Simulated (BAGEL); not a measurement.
**triplet CH6NPSi: levels of theory compared**

We compute a comparison of 3 runs (UHF/3-21G, ROHF/6-31G*, UHF/6-31G*) of triplet CH6NPSi. 

Program for the calculation: BAGEL 1.2.2.

## (1) The system as given

CH6NPSi: 10 atoms, total charge 0, spin state triplet. SMILES of the parent species: `[H]/N=C\[SiH2]P`. Geometry: relaxed at GFN2-xTB. That shape belongs to the parent species and isn't relaxed for this state.

Bond lengths: N1–C2 1.256 Å, C2–Si3 1.915 Å, Si3–P4 2.240 Å, N1–H5 1.021 Å, C2–H6 1.089 Å, Si3–H7 1.463 Å, Si3–H8 1.469 Å, P4–H9 1.385 Å, P4–H10 1.386 Å. Some angles: N1–C2–Si3 128.0°, C2–Si3–P4 106.1°, N1–C2–H6 114.3°, Si3–C2–H6 117.7°, C2–N1–H5 115.4°, C2–Si3–H7 109.9°, C2–Si3–H8 107.7°, P4–Si3–H7 108.9°, P4–Si3–H8 113.6°, Si3–P4–H9 95.0°.

## (2) The energy at UHF/3-21G (density fitting with qzvpp-jkfit) (run 1)

Contents of input.json:

```json
{ "bagel" : [

{
  "title" : "molecule",
  "basis" : "3-21g",
  "df_basis" : "qzvpp-jkfit",
  "angstrom" : "true",
  "geometry" : [
    { "atom" : "N", "xyz" : [      -0.919210,       1.985900,      -0.269080 ] },
    { "atom" : "C", "xyz" : [       0.223840,       1.469950,      -0.344060 ] },
    { "atom" : "Si", "xyz" : [       0.675430,      -0.389930,      -0.411910 ] },
    { "atom" : "P", "xyz" : [      -0.084190,      -1.281790,       1.497390 ] },
    { "atom" : "H", "xyz" : [      -1.697930,       1.325550,      -0.244980 ] },
    { "atom" : "H", "xyz" : [       1.040800,       2.189640,      -0.363240 ] },
    { "atom" : "H", "xyz" : [       2.128820,      -0.547270,      -0.462780 ] },
    { "atom" : "H", "xyz" : [       0.052300,      -0.957390,      -1.615630 ] },
    { "atom" : "H", "xyz" : [       0.003970,      -2.593820,       1.062070 ] },
    { "atom" : "H", "xyz" : [      -1.423830,      -1.200840,       1.152210 ] }
  ]
},

{
  "title" : "uhf",
  "nopen" : 2
},

{
  "title" : "print",
  "file" : "orbitals.molden",
  "orbitals" : "true"
}

]}
```

Launch:

```bash
$ BAGEL_NUM_THREADS=1 BAGEL input.json > input.out
```

The log of the run:

```text
* using 1 threads per process

  ===============================================================
  ===============================================================

  *** Geometry ***

  { "atom" : "N", "xyz" : [     -1.737055,      3.752807,     -0.508488 ] },
  { "atom" : "C", "xyz" : [      0.422996,      2.777803,     -0.650179 ] },
  { "atom" : "Si", "xyz" : [      1.276378,     -0.736861,     -0.778397 ] },
[... 6 lines of this table left out ...]
  { "atom" : "H", "xyz" : [     -2.690649,     -2.269259,      2.177361 ] },

  Number of auxiliary basis functions:      516

  Since a DF basis is specified, we compute 2- and 3-index integrals:
    o Being stored without compression. Storage requirement is 0.013 GB

  Number of basis functions:       56
  Number of electrons      :       48

    * METHOD: MOLECULE                             0.35

  *** Open-shell HF ***

  === Nuclear Repulsion ===
   199.5020198791

      * DIIS with orbital gradients will be used.

  === UHF iteration (3-21g) ===
      0       -721.33592511          0.03607100           0.14
      1       -721.44222049          0.02319777           0.14
      2       -721.47786612          0.01490637           0.14
[... 24 lines of this table left out ...]
     27       -721.50628606          0.00000001           0.14
    * SCF iteration converged.

    * S^2 (UHF) is 2.0110

    * Permanent dipole moment:
           (    0.357323,     0.181810,     0.546579) a.u.

    * METHOD: UHF                                  4.16

    * METHOD: PRINT                                0.01

  ===============================================================
```

Run time: 4.8 s. Hardware: 1 thread of Arm Neoverse N1, shared host; peak memory 0.093 GiB.

## (3) A single-point energy at ROHF/6-31G(d) (density fitting with qzvpp-jkfit, spherical functions) (run 2)

Contents of job.json:

```json
{ "bagel": [

{
  "title": "molecule",
  "basis": "6-31gs.json",
  "df_basis": "qzvpp-jkfit",
  "angstrom": true,
  "geometry": [
    { "atom": "N", "xyz": [   -0.919210,    1.985900,   -0.269080 ] },
    { "atom": "C", "xyz": [    0.223840,    1.469950,   -0.344060 ] },
    { "atom": "Si", "xyz": [    0.675430,   -0.389930,   -0.411910 ] },
    { "atom": "P", "xyz": [   -0.084190,   -1.281790,    1.497390 ] },
    { "atom": "H", "xyz": [   -1.697930,    1.325550,   -0.244980 ] },
    { "atom": "H", "xyz": [    1.040800,    2.189640,   -0.363240 ] },
    { "atom": "H", "xyz": [    2.128820,   -0.547270,   -0.462780 ] },
    { "atom": "H", "xyz": [    0.052300,   -0.957390,   -1.615630 ] },
    { "atom": "H", "xyz": [    0.003970,   -2.593820,    1.062070 ] },
    { "atom": "H", "xyz": [   -1.423830,   -1.200840,    1.152210 ] }
  ]
},
{
  "title": "rohf",
  "nopen": 2
},
{
  "title": "print",
  "file": "orbitals.molden",
  "orbitals": true
}

]}
```

The basis set 6-31G* is read from a file made from the Basis Set Exchange's data (not shown).

Launch:

```bash
$ BAGEL_NUM_THREADS=1 BAGEL job.json > job.out
```

The log of the run:

```text
* using 1 threads per process

  ===============================================================
  ===============================================================

  *** Geometry ***

  { "atom" : "N", "xyz" : [     -1.737055,      3.752807,     -0.508488 ] },
  { "atom" : "C", "xyz" : [      0.422996,      2.777803,     -0.650179 ] },
  { "atom" : "Si", "xyz" : [      1.276378,     -0.736861,     -0.778397 ] },
[... 6 lines of this table left out ...]
  { "atom" : "H", "xyz" : [     -2.690649,     -2.269259,      2.177361 ] },

  Number of auxiliary basis functions:      516

  Since a DF basis is specified, we compute 2- and 3-index integrals:
    o Being stored without compression. Storage requirement is 0.024 GB

  Number of basis functions:       76
  Number of electrons      :       48

    * METHOD: MOLECULE                             0.46

  *** Open-shell HF ***

  === Nuclear Repulsion ===
   199.5020198791

      * DIIS with orbital gradients will be used.

  === ROHF iteration (6-31gs.json) ===
      0       -724.83512523          0.04658232           0.21
      1       -724.38782949          0.07235393           0.21
      2       -724.00180111          0.08769809           0.21
[... 26 lines of this table left out ...]
     29       -725.28196799          0.00000001           0.21
    * SCF iteration converged.

    * S^2 (ROHF) is 2.0000

    * Permanent dipole moment:
           (    0.308226,     0.163603,     0.372403) a.u.

    * METHOD: ROHF                                 6.54

    * METHOD: PRINT                                0.02

  ===============================================================
```

It took 7.2 s on 1 thread of Arm Neoverse N1, shared host; peak memory 0.12 GiB.

## (4) A single-point energy at UHF/6-31G(d) (density fitting with qzvpp-jkfit, spherical functions) (run 3)

Contents of job.json:

```json
{ "bagel": [

{
  "title": "molecule",
  "basis": "6-31gs.json",
  "df_basis": "qzvpp-jkfit",
  "angstrom": true,
  "geometry": [
    { "atom": "N", "xyz": [      -0.919210,       1.985900,      -0.269080 ] },
    { "atom": "C", "xyz": [       0.223840,       1.469950,      -0.344060 ] },
    { "atom": "Si", "xyz": [       0.675430,      -0.389930,      -0.411910 ] },
    { "atom": "P", "xyz": [      -0.084190,      -1.281790,       1.497390 ] },
    { "atom": "H", "xyz": [      -1.697930,       1.325550,      -0.244980 ] },
    { "atom": "H", "xyz": [       1.040800,       2.189640,      -0.363240 ] },
    { "atom": "H", "xyz": [       2.128820,      -0.547270,      -0.462780 ] },
    { "atom": "H", "xyz": [       0.052300,      -0.957390,      -1.615630 ] },
    { "atom": "H", "xyz": [       0.003970,      -2.593820,       1.062070 ] },
    { "atom": "H", "xyz": [      -1.423830,      -1.200840,       1.152210 ] }
  ]
},

{
  "title": "uhf",
  "nopen": 2
},

{
  "title": "print",
  "file": "orbitals.molden",
  "orbitals": true
}

]}
```

The basis set 6-31G* is read from a file made from the Basis Set Exchange's data (not shown).

Launch:

```bash
$ BAGEL_NUM_THREADS=1 BAGEL job.json > job.out
```

The log of the run:

```text
* using 1 threads per process

  ===============================================================
  ===============================================================

  *** Geometry ***

  { "atom" : "N", "xyz" : [     -1.737055,      3.752807,     -0.508488 ] },
  { "atom" : "C", "xyz" : [      0.422996,      2.777803,     -0.650179 ] },
  { "atom" : "Si", "xyz" : [      1.276378,     -0.736861,     -0.778397 ] },
[... 6 lines of this table left out ...]
  { "atom" : "H", "xyz" : [     -2.690649,     -2.269259,      2.177361 ] },

  Number of auxiliary basis functions:      516

  Since a DF basis is specified, we compute 2- and 3-index integrals:
    o Being stored without compression. Storage requirement is 0.024 GB

  Number of basis functions:       76
  Number of electrons      :       48

    * METHOD: MOLECULE                             0.46

  *** Open-shell HF ***

  === Nuclear Repulsion ===
   199.5020198791

      * DIIS with orbital gradients will be used.

  === UHF iteration (6-31gs.json) ===
      0       -724.83512523          0.04658232           0.20
      1       -724.37288233          0.07264995           0.20
      2       -724.08875953          0.08536227           0.20
[... 28 lines of this table left out ...]
     31       -725.29017132          0.00000001           0.21
    * SCF iteration converged.

    * S^2 (UHF) is 2.0170

    * Permanent dipole moment:
           (    0.313824,     0.172959,     0.371830) a.u.

    * METHOD: UHF                                  7.00

    * METHOD: PRINT                                0.02

  ===============================================================
```

Run time: 7.8 s. Hardware: 1 thread of Arm Neoverse N1, shared host; peak memory 0.12 GiB.

## (5) All runs side by side

```tsv
run	level	energy (Eh)	dipole moment (D)	⟨S²⟩	wall time
1	UHF/3-21G (density fitting with qzvpp-jkfit)	-721.506286	1.72	2.011	4.8 s
2	ROHF/6-31G* (density fitting with qzvpp-jkfit, spherical functions)	-725.281968	1.30	2.000	7.2 s
3	UHF/6-31G* (density fitting with qzvpp-jkfit, spherical functions)	-725.290171	1.31	2.017	7.8 s
```

## (6) Results

| quantity | value |
| --- | --- |
| run 3: total energy | -725.29017 Eh |
| run 3: dipole moment | 1.31 D |
| run 3: ⟨S²⟩ | 2.017 |

What this shows: The dipole moment (its size) runs from 1.30 D (ROHF/6-31G*) to 1.72 D (UHF/3-21G). The two ends differ in method and basis. All runs together took 20 s, the longest 7.8 s.
